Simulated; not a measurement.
# B4C3: from a guess to a relaxed structure, part 3 of 3

Aim: relax a trial structure of B4C3 and see where it ends.

DFT PBE, scalar-relativistic, plane waves, PAW.

### 5 Spin check on a coarse mesh

input.yaml

```yaml
crystal:
  lattice:
    - [4.5368155849, 0.0, 0.0]
    - [0.0, 4.5368155849, 0.0]
    - [0.0, 0.0, 4.5368155849]
  atoms:
    - { symbol: B, position: [0.25, 0.25, 0.25] }
    - { symbol: B, position: [0.25, 0.75, 0.75] }
    - { symbol: B, position: [0.75, 0.75, 0.25] }
    - { symbol: B, position: [0.75, 0.25, 0.75] }
    - { symbol: B, position: [0.75, 0.75, 0.75] }
    - { symbol: B, position: [0.75, 0.25, 0.25] }
    - { symbol: B, position: [0.25, 0.25, 0.75] }
    - { symbol: B, position: [0.25, 0.75, 0.25] }
    - { symbol: C, position: [0.25, 0.0, 0.5], spin: 1.0 }
    - { symbol: C, position: [0.5, 0.75, 0.0], spin: 1.0 }
    - { symbol: C, position: [0.75, 0.0, 0.5], spin: 1.0 }
    - { symbol: C, position: [0.5, 0.25, 0.0], spin: 1.0 }
    - { symbol: C, position: [0.0, 0.5, 0.75], spin: 1.0 }
    - { symbol: C, position: [0.0, 0.5, 0.25], spin: 1.0 }
basis:
  ecutwfc: 420
kpoints:
  mp_grid: { grid: [4, 4, 4] }
hamiltonian:
  xc: pbe
scf:
  occupations: { method: gaussian, width: 0.1 }
  lower_state_search: "off"
output:
  forces: true
  stress: true
  eigenvalues: true
  populations: true
magnetization:
  spin_polarized: true
```

Run with:

```
> dft run input.yaml --threads 1 --pin off --max-ram 2560MiB --backend cpu --events-out ev --progress --plain --runs-dir out
```

Standard output, cut to the lines that bear on the results:

```text
[...]
SCF converged after 15 iterations
Magnetization: -0.0000 μB (24.0000 up, 24.0000 down)
Absolute magnetization: 0.0000 μB (∫|ρ↑−ρ↓|, with the PAW one-centre terms)
Spin contamination: 0.0000 ħ² per cell (⟨S²⟩ above its minimum at these occupations)
[...]
Free energy (F): -2738.372709 eV
[...]
E sigma→0 (E₀):  -2738.357267 eV
Entropy (-TS):   -0.030884 eV (-2.206 meV/atom)
Fermi energy:    11.860823 eV
[...]
     1      B      2.7408    -0.0000
     2      B      2.7408    -0.0000
     3      B      2.7408    -0.0000
     4      B      2.7408    -0.0000
     5      B      2.7408    -0.0000
     6      B      2.7408    -0.0000
     7      B      2.7408    -0.0000
     8      C      4.2924    -0.0000
     9      C      4.2924    -0.0000
    10      C      4.2924    -0.0000
    11      C      4.2924    -0.0000
    12      C      4.2924    -0.0000
    13      C      4.2924    -0.0000
  spilling = 0.006651 (of n_electrons = 48.000000)
```

It took 9.6 s on 1 thread of Arm Neoverse V1, shared host; peak memory 0.36 GiB.

Site by site:

| atom | Löwdin electrons |
| --- | --- |
| B1 | 2.74 |
| B2 | 2.74 |
| B3 | 2.74 |
| B4 | 2.74 |
| B5 | 2.74 |
| B6 | 2.74 |
| B7 | 2.74 |
| B8 | 2.74 |
| C9 | 4.29 |
| C10 | 4.29 |
| C11 | 4.29 |
| C12 | 4.29 |
| C13 | 4.29 |
| C14 | 4.29 |

The Löwdin counts miss 0.32 of the 48 electrons, which the atomic orbitals do not span, so they are no charges.

The same cell is solved with trial moments on C. The largest site moment that stays is 0.00 μB and the cell's total 0.00 μB. The workflow keeps spin only above 0.25 μB on a site, so the next run goes without spin.

### 6 Final relaxation

The end of the coarse run is made exact in the group found at a tolerance of 0.06 Å and reduced to its primitive cell.

input.yaml

```yaml
crystal:
  lattice:
    - [4.5368155849, 0.0, 0.0]
    - [0.0, 4.5368155849, 0.0]
    - [0.0, 0.0, 4.5368155849]
  atoms:
    - { symbol: B, position: [0.25, 0.25, 0.25] }
    - { symbol: B, position: [0.25, 0.75, 0.75] }
    - { symbol: B, position: [0.75, 0.75, 0.25] }
    - { symbol: B, position: [0.75, 0.25, 0.75] }
    - { symbol: B, position: [0.75, 0.75, 0.75] }
    - { symbol: B, position: [0.75, 0.25, 0.25] }
    - { symbol: B, position: [0.25, 0.25, 0.75] }
    - { symbol: B, position: [0.25, 0.75, 0.25] }
    - { symbol: C, position: [0.25, 0.0, 0.5] }
    - { symbol: C, position: [0.5, 0.75, 0.0] }
    - { symbol: C, position: [0.75, 0.0, 0.5] }
    - { symbol: C, position: [0.5, 0.25, 0.0] }
    - { symbol: C, position: [0.0, 0.5, 0.75] }
    - { symbol: C, position: [0.0, 0.5, 0.25] }
basis:
  ecutwfc: 420
kpoints:
  mp_grid: { grid: [8, 8, 8] }
hamiltonian:
  xc: pbe
scf:
  occupations: { method: gaussian, width: 0.1 }
output:
  forces: true
  stress: true
  eigenvalues: true
relax:
  adjacent_minimum: "off"
  f_tol: 0.01
  max_steps: 80
  cell: { stress_tol: 0.05 }
```

Run with:

```
> dft run input.yaml --threads 1 --pin off --max-ram 2560MiB --backend cpu --events-out ev --progress --plain --runs-dir out
```

Standard output:

```text
Warning: RAYON_NUM_THREADS=1 ignored (pool sized by the plan → 1); use --threads N
[... 9 set-up lines as earlier in the session ...]
Crystal: 14 atoms, lattice volume = 93.380 Å³
Basis set: ecut = 420 eV, 1839 PW (Γ), exchange–correlation on 64×64×64 points (8 copies of the dense FFT grid, shifted against one another)
Bands: 38, of which v1, the nominal top of the filled ones, is band 24 counted from 1 (23 counted from 0)
[... 1 set-up line as earlier in the session ...]
Space group: Pm-3n (ITA 223), of the structure as read, at distance tolerance 4.5e-5 Å
k-points: 35 of 512
[... 8 set-up lines as earlier in the session ...]
SCF iter   1: F=—  HF=-2738.581706 eV  |F-HF|=—  |Δ(HF+E_count)|=         —  Δρ=1.29e-2  dr2=1.47e-1  ethr=1.77e-3  ⟨swp⟩=5.7  Hψ=6020  notcnv=0  defer=16
preconditioner: auto → Kerker (q_TF=auto, 2.442 Å⁻¹)  [metal: Δε(μ)=0.049 eV  Ē_g=12.486 eV  σ=0.100 eV  W_gap=0.27  n_scr=26 (ndim 8)  ℏωp=26.6 eV  f_vac=0.000  D(μ)=4.80/eV (n_scr^D=32)]
SCF iter   2: F=—  HF=-2738.551095 eV  |F-HF|=—  |Δ(HF+E_count)|=   3.06e-2  Δρ=7.65e-3  dr2=6.00e-2  ethr=3.06e-4  ⟨swp⟩=1.0  Hψ=1610  notcnv=0  defer=34
SCF iter   3: F=—  HF=-2738.531448 eV  |F-HF|=—  |Δ(HF+E_count)|=   1.96e-2  Δρ=1.44e-3  dr2=2.58e-3  ethr=1.25e-4  ⟨swp⟩=2.8  Hψ=1897  notcnv=0  defer=34
SCF iter   4: F=—  HF=-2738.530984 eV  |F-HF|=—  |Δ(HF+E_count)|=   4.63e-4  Δρ=5.00e-4  dr2=2.46e-4  ethr=5.38e-6  ⟨swp⟩=2.5  Hψ=1894  notcnv=0  defer=34
SCF iter   5: F=—  HF=-2738.530997 eV  |F-HF|=—  |Δ(HF+E_count)|=   1.28e-5  Δρ=7.88e-5  dr2=5.43e-6  ethr=5.12e-7  ⟨swp⟩=2.0  Hψ=1873  notcnv=0  defer=34
SCF iter   6: F=—  HF=-2738.531081 eV  |F-HF|=—  |Δ(HF+E_count)|=   8.36e-5  Δρ=1.20e-5  dr2=6.61e-8  ethr=2.08e-10  ⟨swp⟩=7.9  Hψ=6880  notcnv=0
SCF iter   7: F=-2738.531081 eV  HF=-2738.531081 eV  |F-HF|=3.09e-10  |Δ(HF+E_count)|=   3.48e-8  Δρ=1.07e-6  dr2=7.96e-10  ethr=1.38e-10  ⟨swp⟩=2.0  Hψ=3918  notcnv=0
SCF 1 converged in 7 iterations: F = -2738.531081 eV  dr2 = 7.96e-10
relax step   1: F+E_penalty+E_count = -2738.53108072 eV  Δ(F+E_penalty+E_count) = +0.000e0 eV  max|allowed force component| = 3.168e-17 eV/Å  Δτ_max = 0.0000 Å  P = +0.244 GPa  Ω = 93.380 Å³  (7 SCF iters, dr2 threshold 1.00e-7 eV, accepted)
Crystal: 14 atoms, lattice volume = 93.425 Å³
[... 2 set-up lines as earlier in the session ...]
iter 1 solved again at ethr=2.28e-8 eV; its pass at ethr=3.10e-3 eV (dr2=1.09e-5 eV) is discarded
SCF iter   1: F=—  HF=-2738.530889 eV  |F-HF|=—  |Δ(HF+E_count)|=         —  Δρ=1.03e-4  dr2=1.07e-5  ethr=2.28e-8  ⟨swp⟩=1.0  Hψ=4306  notcnv=0
preconditioner: auto → Kerker (q_TF=auto, 2.442 Å⁻¹)  [metal: Δε(μ)=0.039 eV  Ē_g=12.480 eV  σ=0.100 eV  W_gap=0.22  n_scr=26 (ndim 8)  ℏωp=26.6 eV  f_vac=0.000  D(μ)=4.95/eV (n_scr^D=32)]
SCF iter   2: F=—  HF=-2738.530970 eV  |F-HF|=—  |Δ(HF+E_count)|=   8.07e-5  Δρ=5.00e-5  dr2=2.59e-6  ethr=2.23e-8  ⟨swp⟩=2.0  Hψ=2124  notcnv=0
SCF iter   3: F=—  HF=-2738.530969 eV  |F-HF|=—  |Δ(HF+E_count)|=   9.18e-7  Δρ=1.14e-5  dr2=1.49e-7  ethr=3.09e-10  ⟨swp⟩=3.0  Hψ=4948  notcnv=0
SCF iter   4: F=-2738.530969 eV  HF=-2738.530969 eV  |F-HF|=4.47e-10  |Δ(HF+E_count)|=   4.10e-8  Δρ=2.02e-6  dr2=4.24e-9  ethr=3.09e-10  ⟨swp⟩=3.9  Hψ=3617  notcnv=0
SCF 2 converged in 4 iterations: F = -2738.530969 eV  dr2 = 4.24e-9
relax step   2: F+E_penalty+E_count = -2738.53096890 eV  Δ(F+E_penalty+E_count) = +1.118e-4 eV  max|allowed force component| = 4.287e-17 eV/Å  Δτ_max = 0.0000 Å  P = +0.099 GPa  Ω = 93.425 Å³  energy of the carried Pulay correction = -1.604e-4 eV  (4 SCF iters, dr2 threshold 1.48e-7 eV, accepted)
Crystal: 14 atoms, lattice volume = 93.457 Å³
iter 1 solved again at ethr=1.11e-8 eV; its pass at ethr=3.10e-3 eV (dr2=5.33e-6 eV) is discarded
SCF iter   1: F=—  HF=-2738.530786 eV  |F-HF|=—  |Δ(HF+E_count)|=         —  Δρ=7.10e-5  dr2=5.20e-6  ethr=1.11e-8  ⟨swp⟩=1.0  Hψ=4305  notcnv=0
preconditioner: auto → Kerker (q_TF=auto, 2.442 Å⁻¹)  [metal: Δε(μ)=0.039 eV  Ē_g=12.477 eV  σ=0.100 eV  W_gap=0.21  n_scr=26 (ndim 8)  ℏωp=26.6 eV  f_vac=0.000  D(μ)=4.95/eV (n_scr^D=56)]
SCF iter   2: F=—  HF=-2738.530868 eV  |F-HF|=—  |Δ(HF+E_count)|=   8.23e-5  Δρ=3.47e-5  dr2=1.28e-6  ethr=1.08e-8  ⟨swp⟩=2.0  Hψ=2124  notcnv=0
SCF iter   3: F=—  HF=-2738.530868 eV  |F-HF|=—  |Δ(HF+E_count)|=   4.45e-7  Δρ=8.08e-6  dr2=7.63e-8  ethr=2.67e-9  ⟨swp⟩=2.7  Hψ=2179  notcnv=0
SCF iter   4: F=-2738.530868 eV  HF=-2738.530868 eV  |F-HF|=2.45e-10  |Δ(HF+E_count)|=   2.03e-8  Δρ=1.47e-6  dr2=2.28e-9  ethr=5.15e-11  ⟨swp⟩=4.3  Hψ=3948  notcnv=0
SCF 3 converged in 4 iterations: F = -2738.530868 eV  dr2 = 2.28e-9
relax step   3: F+E_penalty+E_count = -2738.53086799 eV  Δ(F+E_penalty+E_count) = +1.009e-4 eV  max|allowed force component| = 4.680e-17 eV/Å  Δτ_max = 0.0000 Å  P = +0.000 GPa  Ω = 93.457 Å³  energy of the carried Pulay correction = -2.710e-4 eV  (4 SCF iters, dr2 threshold 2.47e-8 eV, accepted)
Initial wavefunctions: pseudopotential atomic-orbital guess (no wavefunctions were taken with the density)
iter 1 solved again at ethr=5.24e-8 eV; its pass at ethr=3.10e-3 eV (dr2=2.52e-5 eV) is discarded
SCF iter   1: F=—  HF=-2738.530867 eV  |F-HF|=—  |Δ(HF+E_count)|=         —  Δρ=4.79e-6  dr2=3.18e-9  ethr=5.24e-8  ⟨swp⟩=3.7  Hψ=9630  notcnv=0
eigensolver tolerance schedule: the retry pair's looser diagonalisation over-reported the residual by 7914.24 of it (diagonalisation noise at 0.15 of the residual, at the tolerance the schedule requests for it); recorded, not acted on — ethr = c·dr2/N_el stays at c = 1.0e-1
SCF iter   2: F=—  HF=-2738.530950 eV  |F-HF|=—  |Δ(HF+E_count)|=   8.32e-5  Δρ=2.46e-6  dr2=1.32e-9  ethr=6.62e-12  ⟨swp⟩=3.0  Hψ=2772  notcnv=0
SCF iter   3: F=—  HF=-2738.530950 eV  |F-HF|=—  |Δ(HF+E_count)|=   1.53e-8  Δρ=4.93e-7  dr2=2.06e-10  ethr=2.75e-12  ⟨swp⟩=2.0  Hψ=2170  notcnv=0
SCF iter   4: F=-2738.530950 eV  HF=-2738.530950 eV  |F-HF|=2.01e-10  |Δ(HF+E_count)|=  1.53e-10  Δρ=3.48e-7  dr2=3.62e-11  ethr=1.00e-12  ⟨swp⟩=5.4  Hψ=4085  notcnv=0
SCF 4 converged in 4 iterations: F = -2738.530950 eV  dr2 = 3.62e-11
relax step   4: F+E_penalty+E_count = -2738.53095008 eV  Δ(F+E_penalty+E_count) = -8.209e-5 eV  max|allowed force component| = 4.925e-17 eV/Å  Δτ_max = 0.0000 Å  P = +0.004 GPa  Ω = 93.457 Å³  stress off target by 3.86e-3 GPa  SCF on the basis re-selected at this cell (its energy is not comparable with the rows above)  (4 SCF iters)
basis re-selected at this cell: Δ(F+E_penalty+E_count) = -8.209e-5 eV, ΔP = +0.004 GPa vs the last step (what re-selecting the basis moved, of the pressure what is left beyond the Pulay correction that the steps carried, after the strain that the cell walked since its last selection, with what the two solves' SCF thresholds leave and, on support functions, any second-order correction that the steps lacked; it is no measure of the basis error at this ecutwfc). This SCF's stress stands 3.86e-3 GPa from its target on what of the cell is left free (relax.cell.stress_tol is 5.00e-2 GPa) and its largest allowed force component is 4.93e-17 eV/Å (relax.f_tol is 1.00e-2 eV/Å): within both
SCF converged after 4 iterations
Free energy (F): -2738.530950 eV
Harris-Foulkes:  -2738.530950 eV  (|F-HF|=2.01e-10)
Internal energy: -2738.506181 eV  (E = F + TS)
E sigma→0 (E₀):  -2738.518566 eV
Entropy (-TS):   -0.024769 eV (-1.769 meV/atom)
Fermi energy:    11.861767 eV
--- Per-component energies (eV) ---
  E_band       = 153.825064
  E_kinetic    = 929.748067
  E_local      = -632.794326  (includes V_loc(G=0)·N_el)
  E_nonlocal   = 253.736988
  E_hartree    = 162.564531
  E_xc         = -544.447017
  E_vxc        = -661.917794  (∫ρ·V_xc dr)
  E_paw        = -1222.872807  (= ΣΔE_a)
  E_vpaw       = -60.077077  (= ΣTr[D̂ρ^β])
  E_aug_tail   = 0.000032  (compensation charges beyond the density's cutoff)
  E_ewald      = -1684.441649
  E_smearing   = -0.024769  (= −TS)
  E_closure    = 0.000000  (closes the sum)
  Σ components = -2738.530950   (vs F -2738.530950, Δ=0.00e0)
--- Forces (eV/Å), atoms counted from 1 ---
  atom   1  B     -0.00000000     0.00000000    -0.00000000
  atom   2  B     -0.00000000     0.00000000    -0.00000000
  atom   3  B      0.00000000    -0.00000000     0.00000000
  atom   4  B      0.00000000    -0.00000000     0.00000000
  atom   5  B      0.00000000    -0.00000000     0.00000000
  atom   6  B      0.00000000    -0.00000000     0.00000000
  atom   7  B     -0.00000000    -0.00000000    -0.00000000
  atom   8  B     -0.00000000     0.00000000    -0.00000000
  atom   9  C      0.00000000    -0.00000000     0.00000000
  atom  10  C     -0.00000000    -0.00000000    -0.00000000
  atom  11  C     -0.00000000     0.00000000    -0.00000000
  atom  12  C      0.00000000    -0.00000000     0.00000000
  atom  13  C      0.00000000     0.00000000    -0.00000000
  atom  14  C     -0.00000000    -0.00000000     0.00000000
  max |Σ_I F_I| component: 2.98e-17 eV/Å
--- Stress (GPa, compression-positive) ---
        0.003858      -0.000000      -0.000000
       -0.000000       0.003858       0.000000
       -0.000000       0.000000       0.003858
  P = ⅓ Tr σ = 0.0039 GPa (0.039 kbar)
--- Band table (eV; the first three rows and the last of 35) ---
  k-point 0: bands = ["-7.4591", "-3.3603", "-3.3603", "-2.0424", "-2.0424", "-2.0424", "1.0759", "1.0759", "1.0759", "2.7444", "3.9666", "3.9666", "3.9666", "4.3452", "4.3452", "4.3452", "5.0932", "5.0932", "5.0932", "5.6652", "5.6652", "12.1087", "12.7197", "12.7197", "12.7197", "12.8647", "14.4603", "16.3926", "16.3926", "16.3926", "16.4021", "16.4021", "16.4021", "17.1607", "17.1607", "17.1607", "18.4212", "18.4212"]
  k-point 1: bands = ["-7.3758", "-3.8360", "-3.2807", "-1.9899", "-1.9899", "-1.7209", "0.8965", "0.9623", "0.9623", "3.0378", "3.5150", "3.5150", "3.8745", "4.0018", "4.9614", "4.9614", "5.0395", "5.0723", "5.0723", "6.0639", "6.0680", "11.8337", "12.0628", "12.8030", "12.8030", "13.2268", "14.6025", "15.4472", "15.4472", "15.8836", "16.4358", "17.1467", "17.1467", "17.2721", "17.2721", "17.5667", "18.3117", "18.3117"]
  k-point 2: bands = ["-7.1272", "-4.6537", "-3.0464", "-1.8454", "-1.8454", "-1.4665", "0.6488", "0.6488", "0.7030", "3.0565", "3.2658", "3.2658", "3.8657", "4.1047", "4.6981", "4.6981", "4.8935", "5.9937", "5.9937", "6.6692", "7.0271", "10.7092", "11.2718", "13.0354", "13.0354", "13.8083", "14.4876", "14.4876", "14.8631", "15.0035", "16.5330", "16.7475", "16.7475", "17.7537", "17.7537", "18.4594", "18.5575", "18.8537"]
  k-point 34: bands = ["-3.9617", "-3.9617", "-3.9617", "-3.9617", "-3.9617", "-3.9617", "-0.7767", "-0.7767", "4.5586", "4.5586", "4.5586", "4.5586", "4.5586", "4.5586", "5.4852", "5.4852", "5.4852", "5.4852", "9.8508", "9.8508", "9.8508", "9.8508", "9.8508", "9.8508", "11.9873", "11.9873", "11.9873", "11.9873", "11.9873", "11.9873", "13.3906", "13.3906", "18.2580", "18.2580", "18.2580", "18.2580", "18.2580", "18.2580"]
--- Relaxed structure (3 steps of the walk, 3 accepted, 1 SCFs on fresh bases) ---
  F+E_penalty+E_count = -2738.53095008 eV   max|allowed force component| = 4.925e-17 eV/Å   (the final SCF, on the basis selected at the relaxed cell)
  cell:  # Å, volume = 93.4566 Å³
    - [4.538056820152482, 5.296307347064899e-34, 8.024708101613481e-36]
    - [5.296307347064899e-34, 4.538056820152482, -3.009265538105056e-36]
    - [-8.024708101613481e-36, -4.0123540508067405e-36, 4.538056820152482]
  atoms:
    - { symbol: B, position: [0.25, 0.25, 0.25] }
    - { symbol: B, position: [0.25, 0.75, 0.75] }
    - { symbol: B, position: [0.75, 0.75, 0.25] }
    - { symbol: B, position: [0.75, 0.25, 0.75] }
    - { symbol: B, position: [0.75, 0.75, 0.75] }
    - { symbol: B, position: [0.75, 0.25, 0.25] }
    - { symbol: B, position: [0.25, 0.25, 0.75] }
    - { symbol: B, position: [0.25, 0.75, 0.25] }
    - { symbol: C, position: [0.25, 3.0527549850886e-35, 0.5] }
    - { symbol: C, position: [0.5, 0.75, -1.9891075549503831e-35] }
    - { symbol: C, position: [0.75, 4.4677929916273433e-35, 0.5] }
    - { symbol: C, position: [0.5, 0.25, -2.7076815426458373e-35] }
    - { symbol: C, position: [-4.2040526488907667e-35, 0.5, 0.75] }
    - { symbol: C, position: [-3.1427741439867113e-35, 0.5, 0.25] }
```

Run time: 28 s. Hardware: 1 thread of Arm Neoverse V1, shared host; peak memory 0.39 GiB.

Step by step:

| step | energy from step 1 (eV/cell) | largest force component (eV/Å) | pressure (GPa) | volume (Å³) |
| --- | --- | --- | --- | --- |
| 1 | 0.0000 | 0.0000 | 0.24 | 93.38 |
| 2 | 0.0001 | 0.0000 | 0.10 | 93.43 |
| 3 | 0.0002 | 0.0000 | 0.00 | 93.46 |
| 4 | 0.0001 | 0.0000 | 0.00 | 93.46 |

Step 1 is the start. Step 4 repeats the geometry before it on a plane-wave basis chosen anew for that cell, so its energy need not be comparable with the rows above.

|  | before | after | change |
| --- | --- | --- | --- |
| a (Å) | 4.537 | 4.538 | 0.0 % |
| b (Å) | 4.537 | 4.538 | 0.0 % |
| c (Å) | 4.537 | 4.538 | 0.0 % |
| volume (Å³/atom) | 6.67 | 6.68 | +0.1 % |
| shortest distance (Å) | 1.604 | 1.604 | 0.0 % |
| space group (0.01 Å) | Pm-3n | Pm-3n | same |

The run keeps the 48 symmetry operations of the start, so it could not have lowered the symmetry.

### 7 Outcome

What follows sums up all 3 parts. Changes of volume or cell count from the first structure of part 1.

```
                              quantity                                                                      value
symmetry at the end (tolerance 0.05 Å)                                                space group Pm-3n (No. 223)
                     conventional cell  a = 4.538 Å, b = 4.538 Å, c = 4.538 Å, α = 90.00°, β = 90.00°, γ = 90.00°
                                volume                                                               6.68 Å³/atom
              energy over the elements                                                              +1.03 eV/atom
                       gap on the mesh                                                               none (metal)
```

**Reading.** The space group Pm-3n (No. 223) is kept, and the volume per atom grows by 7.9 % from the first guess. With a positive formation energy it can't be a ground state. No finished test with a distortion of lower symmetry is shown, so the end may be a saddle point. Other magnetic orders were not searched.
